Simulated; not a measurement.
# One shape, several levels: GaH3F− ([GaFH3]-)

Wanted: a comparison of 4 runs (UHF/STO-3G, r2SCAN0/STO-3G, revPBE/STO-3G, FCI/STO-3G) of GaH3F− ([GaFH3]-). 

Program for the calculation: unnamed code.

15 further runs of the same task are left out: 14 that didn't finish, 1 set aside as unsound or not needed.

### Step 1. The structure to begin with

The species is GaH3F− (5 atoms), meant as a singlet with charge -1. As SMILES, `[H][Ga-]([H])([H])[F]`. The H5–Ga1 distance was set to 2.332 Å, away from the relaxed value. At this shape a bond of the SMILES string is far longer than usual.

Bond lengths: Ga1–F2 1.780 Å, Ga1–H3 1.555 Å, Ga1–H4 1.553 Å. Angles: F2–Ga1–H3 106.3°, F2–Ga1–H4 106.5°, H3–Ga1–H4 112.2°.

### Step 2. A single-point energy at UHF/STO-3G (run 1)

molecule.yaml reads:

```yaml
crystal:
  periodic: [false, false, false]
  atoms:
    - {symbol: Ga, position_ang: [0.370446, 0.645397, 0.132413]}
    - {symbol: F, position_ang: [0.384166, 0.625567, 1.911953]}
    - {symbol: H, position_ang: [1.859116, 0.656147, -0.315547]}
    - {symbol: H, position_ang: [-0.379604, 1.938687, -0.289677]}
    - {symbol: H, position_ang: [-0.745820, -1.288010, -0.541120]}
basis:
  gaussian:
    orbitals: STO-3G
total_charge: -1
magnetization:
  spin_polarized: true
  initial_magnetization: 0
hamiltonian:
  xc: hf
accuracy: high
```

Launch:

```
dft run molecule.yaml --threads 1 --pin off --max-ram 2610MiB --events-out events.jsonl --progress --plain --runs-dir runs
```

Standard output:

```text
Warning: RAYON_NUM_THREADS=1 ignored (pool sized by the plan → 1); use --threads N
Functional definition: HF
  name "HF"
  exchange = exact_x
  correlation = 0
384 factors; integrals over basis functions are off by at most 6.7e-9 eV
mean field evaluation 1: about -54433.0247 eV, gradient 8.9e0 eV
mean field evaluation 2: about -54433.0674 eV, gradient 8.9e0 eV
mean field evaluation 4: about -54434.5052 eV, gradient 1.0e0 eV
mean field evaluation 8: about -54434.5360 eV, gradient 1.3e-3 eV
mean field evaluation 16: about -54434.5822 eV, gradient 3.8e-1 eV
mean field evaluation 32: about -54434.4655 eV, gradient 9.3e-1 eV
mean field evaluation 64: about -54436.2643 eV, gradient 2.9e-1 eV
mean field evaluation 96: about -54436.2928 eV, gradient 1.9e-1 eV
mean field evaluation 128: about -54436.2682 eV, gradient 1.7e-1 eV
mean field evaluation 160: about -54434.2499 eV, gradient 1.0e1 eV
mean field evaluation 192: about -54435.9652 eV, gradient 3.4e0 eV
mean field evaluation 224: about -54431.5856 eV, gradient 4.8e0 eV
mean field evaluation 256: about -54435.2709 eV, gradient 5.9e0 eV
mean field evaluation 288: about -54436.3319 eV, gradient 2.7e-2 eV
mean field evaluation 320: about -54436.3476 eV, gradient 4.5e-2 eV
mean field evaluation 352: about -54434.4846 eV, gradient 2.1e-1 eV
mean field -54436.36808202 eV, -2000.4996287188 hartree, gradient 1.5e-8 eV, S^2 1.000504; 6 other end points of the search recorded, 0 dependent functions left out
reference -54436.36808202 eV, -2000.4996287188 hartree; 22, 22 occupied and 4, 4 virtual orbitals, 384 factors
Total energy: -54436.36808202 eV, -2000.4996287188 hartree
```

It took 1.3 s on 1 thread of Arm Neoverse V1, shared host.

### Step 3. The energy at r2SCAN0/STO-3G (run 2)

run.yaml reads:

```yaml
crystal:
  periodic: [false, false, false]
  atoms:
    - {symbol: Ga, position_ang: [0.370446, 0.645397, 0.132413]}
    - {symbol: F, position_ang: [0.384166, 0.625567, 1.911953]}
    - {symbol: H, position_ang: [1.859116, 0.656147, -0.315547]}
    - {symbol: H, position_ang: [-0.379604, 1.938687, -0.289677]}
    - {symbol: H, position_ang: [-0.745820, -1.288010, -0.541120]}
basis:
  gaussian: {orbitals: STO-3G}
total_charge: -1
hamiltonian: {xc: {name: r2SCAN0}}
accuracy: high
```

Launch:

```
dft run run.yaml --threads 1 --pin off --max-ram 2610MiB --events-out events.jsonl --progress --plain --runs-dir runs
```

Standard output:

```text
Warning: RAYON_NUM_THREADS=1 ignored (pool sized by the plan → 1); use --threads N
Functional definition: r2SCAN0
  name "r2SCAN0"
  parameter a = 0.25
  parameter k0 = 0.174
  parameter k1 = 0.065
  parameter a1 = 4.9479
  exchange = (1 - a)*r2scan_x(k0 = k0, k1 = k1, a1 = a1) + a*exact_x
  correlation = r2scan_c
384 factors; integrals over basis functions are off by at most 6.7e-9 eV
mean field evaluation 1: about -54063.5435 eV, gradient 4.2e2 eV
mean field evaluation 2: about -54381.6864 eV, gradient 1.4e2 eV
mean field evaluation 4: about -54475.7300 eV, gradient 3.8e1 eV
mean field evaluation 8: about -54484.3508 eV, gradient 1.0e1 eV
mean field evaluation 16: about -54484.9039 eV, gradient 1.7e-2 eV
mean field evaluation 32: about -54484.9039 eV, gradient 2.7e-7 eV
mean field -54484.90390562 eV, -2002.2832873373 hartree, gradient 2.4e-8 eV, S^2 0.000000; 0 other end points of the search recorded, 0 dependent functions left out
reference -54484.90390595 eV, -2002.2832873495 hartree; 22, 22 occupied and 4, 4 virtual orbitals, 384 factors
Total energy: -54484.90390595 eV, -2002.2832873495 hartree
```

Run time: 4.5 s. Hardware: 1 thread of Arm Neoverse V1, shared host; peak memory 0.14 GiB.

### Step 4. The energy at revPBE/STO-3G (run 3)

molecule.yaml: that of step 2 with these lines changed.

```diff
@@ -12,7 +12,4 @@
 total_charge: -1
-magnetization:
-  spin_polarized: true
-  initial_magnetization: 0
 hamiltonian:
-  xc: hf
+  xc: {name: revPBE}
 accuracy: high
```

Launch:

```
dft run molecule.yaml --threads 1 --pin off --max-ram 2610MiB --events-out events.jsonl --progress --plain --runs-dir runs
```

Standard output:

```text
Warning: RAYON_NUM_THREADS=1 ignored (pool sized by the plan → 1); use --threads N
Functional definition: revPBE
  name "revPBE"
  parameter kappa = 1.245
  parameter beta = 0.06672455060314922
  exchange = pbe_x(kappa = kappa, mu = beta*pi^2/3)
  correlation = pbe_c(beta = beta)
384 factors; integrals over basis functions are off by at most 6.7e-9 eV
mean field evaluation 1: about -53859.5190 eV, gradient 2.3e2 eV
mean field evaluation 2: about -54229.3601 eV, gradient 2.3e2 eV
mean field evaluation 4: about -54361.9811 eV, gradient 1.8e2 eV
mean field evaluation 8: about -54475.1106 eV, gradient 2.6e1 eV
mean field evaluation 16: about -54478.9316 eV, gradient 2.8e0 eV
mean field evaluation 32: about -54475.1937 eV, gradient 1.9e1 eV
mean field -54478.95780859 eV, -2002.0647723019 hartree, gradient 9.1e-8 eV, S^2 0.000000; 6 other end points of the search recorded, 0 dependent functions left out
reference -54478.95781091 eV, -2002.0647723872 hartree; 22, 22 occupied and 4, 4 virtual orbitals, 384 factors
Total energy: -54478.95781091 eV, -2002.0647723872 hartree
```

Run time: 2.5 s. Hardware: 1 thread of Arm Neoverse V1, shared host; peak memory 0.094 GiB.

### Step 5. The energy at FCI/STO-3G (run 4)

run.yaml: that of step 3 with these lines changed.

```diff
@@ -9,5 +9,8 @@
 basis:
-  gaussian: {orbitals: STO-3G}
+  gaussian:
+    orbitals: STO-3G
+accuracy: high
 total_charge: -1
-hamiltonian: {xc: {name: r2SCAN0}}
-accuracy: high
+correlation:
+  method: fci
+  frozen_orbitals: {F: 1, Ga: 9, H: 0}
```

Launch:

```
dft run run.yaml --threads 1 --pin off --max-ram 2610MiB --events-out events.jsonl --progress --plain --runs-dir runs
```

Standard output:

```text
Warning: RAYON_NUM_THREADS=1 ignored (pool sized by the plan → 1); use --threads N
[... 4 set-up lines as earlier in the session ...]
384 factors; integrals over basis functions are off by at most 6.7e-9 eV
mean field evaluation 1: about -54433.0247 eV, gradient 1.3e1 eV
mean field evaluation 2: about -54433.0674 eV, gradient 1.3e1 eV
mean field evaluation 4: about -54434.5052 eV, gradient 1.4e0 eV
mean field evaluation 8: about -54434.5322 eV, gradient 1.0e-1 eV
mean field -54434.53244692 eV, -2000.4321703730 hartree, gradient 1.5e-8 eV, S^2 0.000000; 0 other end points of the search recorded, 0 dependent functions left out; unrestricted orbitals would lower it
mean field evaluation 16: about -54434.5134 eV, gradient 5.5e0 eV
10 core orbitals not correlated: weight in the atoms' cores, before any rotation towards them, 1.000 or more for the frozen orbitals, at most 0.000 for the correlated occupied ones
reference -54434.53244692 eV, -2000.4321703730 hartree; 12, 12 occupied and 4, 4 virtual orbitals, 384 factors
state -54438.11107443 eV, -2000.5636825082 hartree
Total energy: -54438.11107443 eV, -2000.5636825082 hartree
```

It took 54 s on 1 thread of Arm Neoverse V1, shared host; peak memory 0.41 GiB.

### Step 6. All runs side by side

```
run           level  frozen core orbitals   energy (Eh)  wall time
  1      UHF/STO-3G                     –  -2000.499629      1.3 s
  2  r2SCAN0/STO-3G                     –  -2002.283287      4.5 s
  3   revPBE/STO-3G                     –  -2002.064772      2.5 s
  4      FCI/STO-3G                    10  -2000.563683       54 s
```

### Step 7. What came out

| quantity | value |
| --- | --- |
| run 4: total energy | -2000.56368 Eh |
| run 4: correlation energy (10 core orbitals frozen) | -131.5 mEh |

In words: Against full CI in this basis: UHF +64.1 mEh. Totals of different functionals can't be ranked against each other. In runs 1, 2, 3, 4 the basis is minimal, so the values are rough. Spin contamination of the reference: run 1 ⟨S²⟩ = 1.00. Where it is this large, the reference is a mixture of spin states, and values that rest on it are in doubt. All runs together took 62 s, the longest 54 s.
